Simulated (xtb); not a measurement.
# AlNH3Cl (SMILES [NH2][AlH][Cl]), step by step

We compute an optimisation with harmonic vibrations (singlet AlNH3Cl, GFN2-xTB), then an optimisation with harmonic vibrations (singlet C2H5Al, GFN2-xTB), then an optimisation with harmonic vibrations (singlet C2H8Al2ClN, GFN2-xTB) of AlClH3N and its partners. 

The calculation is run with xtb 6.7.1.

## 1. Starting point

AlNH3Cl: 6 atoms, total charge 0, spin state singlet. SMILES: `[NH2][AlH][Cl]`. The coordinates come from a PBE0-D4/def2-TZVP relaxation. The run starts from this shape.

Bond lengths: N1–Al2 1.756 Å, Al2–Cl3 2.098 Å, N1–H4 1.007 Å, N1–H5 1.007 Å, Al2–H6 1.570 Å. Angles: N1–Al2–Cl3 117.5°, N1–Al2–H6 121.9°, Cl3–Al2–H6 120.6°, Al2–N1–H4 124.3°, Al2–N1–H5 125.0°, H4–N1–H5 110.7°.

## 2. An optimisation with harmonic vibrations at GFN2-xTB (run 1)

xtb.inp

```
$chrg 0
$spin 0
$end
```

start.xyz

```xyz
6
AlClH3N
N     -0.63110000     0.25090000    -0.71880000
Al     0.47760000    -0.07380000     0.60360000
Cl     1.41350000    -1.95150000     0.64560000
H     -1.13430000     1.11500000    -0.83880000
H     -0.85260000    -0.39510000    -1.45890000
H      0.76900000     0.99040000     1.72100000
```

Started as:

```bash
$ xtb start.xyz -I xtb.inp --gfn 2 --ohess tight > run.log
```

The log of the run:

```text
* xtb version 6.7.1
[...]
          :  # basis functions                  27          :
[...]
          :  # electrons                        18          :
[...]
          :  Hamiltonian                  GFN2-xTB          :
[...]
          :  net charge                          0          :
          :  unpaired electrons                  0          :
[...]
   *** convergence criteria satisfied after 14 iterations ***
[...]
   *** GEOMETRY OPTIMIZATION CONVERGED AFTER 11 ITERATIONS ***
[...]
   *** convergence criteria satisfied after 3 iterations ***
[...]
         ::                     SUMMARY                     ::
         :::::::::::::::::::::::::::::::::::::::::::::::::::::
         :: total energy             -10.164632417526 Eh    ::
         :: gradient norm              0.000058462747 Eh/a0 ::
         :: HOMO-LUMO gap              4.681799905794 eV    ::
         ::.................................................::
         :: SCC energy               -10.237840253406 Eh    ::
         :: -> isotropic ES            0.044802019319 Eh    ::
         :: -> anisotropic ES          0.003762108841 Eh    ::
         :: -> anisotropic XC         -0.002187928619 Eh    ::
         :: -> dispersion             -0.002533366150 Eh    ::
         :: repulsion energy           0.073207835880 Eh    ::
         :: add. restraining           0.000000000000 Eh    ::
         :: total charge              -0.000000000000 e     ::
         :::::::::::::::::::::::::::::::::::::::::::::::::::::
[...]
         9        2.0000           -0.3928302             -10.6895 (HOMO)
        10                         -0.2207770              -6.0076 (LUMO)
[...]
     #   Z          covCN         q      C6AA      α(0)
     1   7 N        2.504    -0.410    30.716     8.231
     2  13 Al       2.440     0.331    98.526    20.554
     3  17 Cl       0.769    -0.163   104.090    15.607
     4   1 H        0.861     0.172     1.259     1.758
     5   1 H        0.861     0.183     1.199     1.715
     6   1 H        0.886    -0.112     6.021     3.841
[...]
molecular dipole:
                 x           y           z       tot (Debye)
 q only:       -0.487       0.361      -0.435
   full:       -0.542       0.375      -0.501       2.105
molecular quadrupole (traceless):
[...]
          | TOTAL ENERGY              -10.164632417530 Eh   |
          | TOTAL ENTHALPY            -10.126792804382 Eh   |
          | TOTAL FREE ENERGY         -10.160947595130 Eh   |
          | GRADIENT NORM               0.000058335053 Eh/α |
[...]
```

Standard error:

```text
normal termination of xtb
```

Run time: 0.13 s. Hardware: 1 thread of Intel Xeon Platinum 8488C (Sapphire Rapids), shared host.

## 3. C2H5Al: an optimisation with harmonic vibrations at GFN2-xTB (run 2)

mol.xyz

```xyz
8

C     -0.77160000     0.18125000    -0.46187000
C      0.78943000     0.46169000     0.06272000
Al    -0.03438000    -1.15791000     0.71955000
H     -0.82742000     0.10978000    -1.54810000
H     -1.44811000     0.97657000    -0.14828000
H      0.87110000     1.40115000     0.60884000
H      1.49088000     0.50212000    -0.77074000
H     -0.06991000    -2.47465000     1.53788000
```

Started as:

```bash
$ xtb mol.xyz --ohess tight --gfn 2 > run.log
```

The log of the run:

```text
* xtb version 6.7.1
[...]
          :  # basis functions                  23          :
[...]
          :  # electrons                        16          :
[...]
          :  Hamiltonian                  GFN2-xTB          :
[...]
          :  net charge                          0          :
          :  unpaired electrons                  0          :
[...]
   *** convergence criteria satisfied after 13 iterations ***
[...]
   *** GEOMETRY OPTIMIZATION CONVERGED AFTER 1 ITERATIONS ***
[...]
   *** convergence criteria satisfied after 3 iterations ***
[...]
         ::                     SUMMARY                     ::
         :::::::::::::::::::::::::::::::::::::::::::::::::::::
         :: total energy              -7.788621289195 Eh    ::
         :: gradient norm              0.000369025094 Eh/a0 ::
         :: HOMO-LUMO gap              2.147301681953 eV    ::
         ::.................................................::
         :: SCC energy                -7.895350742211 Eh    ::
         :: -> isotropic ES            0.028075289945 Eh    ::
         :: -> anisotropic ES          0.004964038998 Eh    ::
         :: -> anisotropic XC         -0.003064267680 Eh    ::
         :: -> dispersion             -0.002865061152 Eh    ::
         :: repulsion energy           0.106729453016 Eh    ::
         :: add. restraining           0.000000000000 Eh    ::
         :: total charge              -0.000000000000 e     ::
         :::::::::::::::::::::::::::::::::::::::::::::::::::::
[...]
         8        2.0000           -0.3270821              -8.9004 (HOMO)
         9                         -0.2481703              -6.7531 (LUMO)
[...]
     #   Z          covCN         q      C6AA      α(0)
     1   6 C        3.633    -0.175    24.368     7.105
     2   6 C        3.633    -0.175    24.371     7.106
     3  13 Al       2.566     0.304    95.995    20.056
     4   1 H        0.925     0.031     2.566     2.505
     5   1 H        0.925     0.031     2.567     2.505
     6   1 H        0.925     0.031     2.566     2.505
     7   1 H        0.925     0.031     2.570     2.507
     8   1 H        0.881    -0.080     4.919     3.472
[...]
molecular dipole:
                 x           y           z       tot (Debye)
 q only:       -0.011      -0.328       0.204
   full:       -0.005      -0.137       0.084       0.408
molecular quadrupole (traceless):
[...]
          | TOTAL ENERGY               -7.788621289195 Eh   |
          | TOTAL ENTHALPY             -7.727815247758 Eh   |
          | TOTAL FREE ENERGY          -7.758828691464 Eh   |
          | GRADIENT NORM               0.000369036460 Eh/α |
[...]
```

Standard error:

```text
normal termination of xtb
```

It took 0.12 s on 1 thread of Intel Xeon Platinum 8488C (Sapphire Rapids), shared host.

## 4. C2H8Al2ClN: an optimisation with harmonic vibrations at GFN2-xTB (run 3)

struc.xyz

```xyz
14

N     -0.63812000     0.26158000    -0.71108000
Al     0.47058000    -0.06312000     0.61132000
Cl     1.40648000    -1.94082000     0.65332000
H     -1.14132000     1.12568000    -0.83108000
H     -0.85962000    -0.38442000    -1.45118000
H      0.76198000     1.00108000     1.72872000
C     -6.27181000     0.06800000     0.58783000
C     -6.64777000     1.69497000     0.63589000
Al    -4.81012000     1.27431000     0.21247000
H     -6.86513000    -0.46323000    -0.15639000
H     -6.44509000    -0.41140000     1.55152000
H     -7.02300000     1.99576000     1.61376000
H     -7.40697000     1.95260000    -0.10272000
H     -3.34261000     1.62674000    -0.14379000
```

Started as:

```bash
$ xtb struc.xyz --ohess tight | tee xtb.out
```

The log of the run:

```text
* xtb version 6.7.1
[...]
          :  # basis functions                  50          :
[...]
          :  # electrons                        34          :
[...]
          :  Hamiltonian                  GFN2-xTB          :
[...]
          :  net charge                          0          :
          :  unpaired electrons                  0          :
[...]
   *** convergence criteria satisfied after 16 iterations ***
[...]
   *** GEOMETRY OPTIMIZATION CONVERGED AFTER 101 ITERATIONS ***
[...]
   *** convergence criteria satisfied after 3 iterations ***
[...]
         ::                     SUMMARY                     ::
         :::::::::::::::::::::::::::::::::::::::::::::::::::::
         :: total energy             -18.064018010475 Eh    ::
         :: gradient norm              0.000158531604 Eh/a0 ::
         :: HOMO-LUMO gap              4.091225615721 eV    ::
         ::.................................................::
         :: SCC energy               -18.223610390219 Eh    ::
         :: -> isotropic ES            0.063729881174 Eh    ::
         :: -> anisotropic ES          0.008467186377 Eh    ::
         :: -> anisotropic XC          0.001547790578 Eh    ::
         :: -> dispersion             -0.010352885222 Eh    ::
         :: repulsion energy           0.159592379745 Eh    ::
         :: add. restraining           0.000000000000 Eh    ::
         :: total charge              -0.000000000000 e     ::
         :::::::::::::::::::::::::::::::::::::::::::::::::::::
[...]
        17        2.0000           -0.3543909              -9.6435 (HOMO)
        18                         -0.2040411              -5.5522 (LUMO)
[...]
molecular dipole:
                 x           y           z       tot (Debye)
 q only:       -0.284       0.099      -0.655
   full:       -0.299      -0.006      -0.813       2.201
molecular quadrupole (traceless):
[...]
          | TOTAL ENERGY              -18.064018010529 Eh   |
          | TOTAL ENTHALPY            -17.963351358520 Eh   |
          | TOTAL FREE ENERGY         -18.008060384607 Eh   |
          | GRADIENT NORM               0.000158341818 Eh/α |
[...]
```

Standard error:

```text
normal termination of xtb
```

It also wrote xtbopt.xyz:

```text
14
 energy: -18.064018010475 gnorm: 0.000158531604 xtb: 6.7.1
N           -2.42850713840701        0.69280647413677       -1.02918663344060
Al          -2.36358877792951       -0.19935072011993        0.76632431616485
Cl          -0.72797502143816       -1.34566343523227        1.08437694517805
H           -1.52138174814635        1.09556292321328       -1.27631516702181
H           -2.73323320109680        0.18810483872517       -1.86114778084016
H           -2.25134615598384        1.48490005313890        1.28925524226332
C           -4.34326303627569       -0.50273043399241        0.95727178390541
C           -4.96990576764028        0.91553847301094        0.84066889255703
Al          -3.57021791740843        1.96853253527107       -0.12258661012821
H           -4.70656516380716       -1.10638170314276        0.11172235334628
H           -4.72110031465750       -1.01563116505615        1.84827942319283
H           -5.02371739695261        1.34973407506548        1.85231972224799
H           -6.00919324211487        0.85063259605542        0.50326584481538
H           -3.44246994667253        3.36193839842621       -0.76550144931624
```

Run time: 1.7 s. Hardware: 1 thread of Intel Xeon Platinum 8488C (Sapphire Rapids), shared host.

## 5. Outcome

| quantity | value |
| --- | --- |
| run 1, GFN2-xTB: total energy at the end | -10.16463 Eh |
| run 1, GFN2-xTB: dipole moment | 2.10 D |
| run 1, GFN2-xTB: HOMO energy | -10.69 eV |
| run 1, GFN2-xTB: LUMO energy | -6.01 eV |
| run 1, GFN2-xTB: HOMO–LUMO gap | 4.68 eV |
| run 1, GFN2-xTB: dispersion energy | -6.65 kJ/mol |
| run 1, GFN2-xTB: mean polarisability (D4 model) | 51.7 bohr³ |
| run 1, GFN2-xTB: lowest harmonic wavenumber | 139 cm⁻¹ |
| run 1, GFN2-xTB: highest harmonic wavenumber | 3437 cm⁻¹ |
| run 1, GFN2-xTB: zero-point energy | 83.1 kJ/mol |
| C2H5Al: total energy at the end | -7.78862 Eh |
| C2H5Al: dipole moment | 0.41 D |
| C2H5Al: HOMO energy | -8.90 eV |
| C2H5Al: LUMO energy | -6.75 eV |
| C2H5Al: HOMO–LUMO gap | 2.15 eV |
| C2H5Al: dispersion energy | -7.52 kJ/mol |
| C2H5Al: mean polarisability (D4 model) | 47.8 bohr³ |
| C2H5Al: lowest harmonic wavenumber | 195 cm⁻¹ |
| C2H5Al: highest harmonic wavenumber | 2961 cm⁻¹ |
| C2H5Al: zero-point energy | 145.1 kJ/mol |
| C2H8Al2ClN: total energy at the end | -18.06402 Eh |
| C2H8Al2ClN: dipole moment | 2.20 D |
| C2H8Al2ClN: HOMO energy | -9.64 eV |
| C2H8Al2ClN: LUMO energy | -5.55 eV |
| C2H8Al2ClN: HOMO–LUMO gap | 4.09 eV |
| C2H8Al2ClN: dispersion energy | -27.18 kJ/mol |

**Reading.** All 12 modes (run 1, GFN2-xTB) are real, so the shape is a minimum at this level. Mulliken charges (run 1, GFN2-xTB) run from -0.41 on N1 to +0.33 on Al2. All 18 modes (C2H5Al) are real, so the shape is a minimum at this level. All 36 modes (C2H8Al2ClN) are real, so the shape is a minimum at this level.
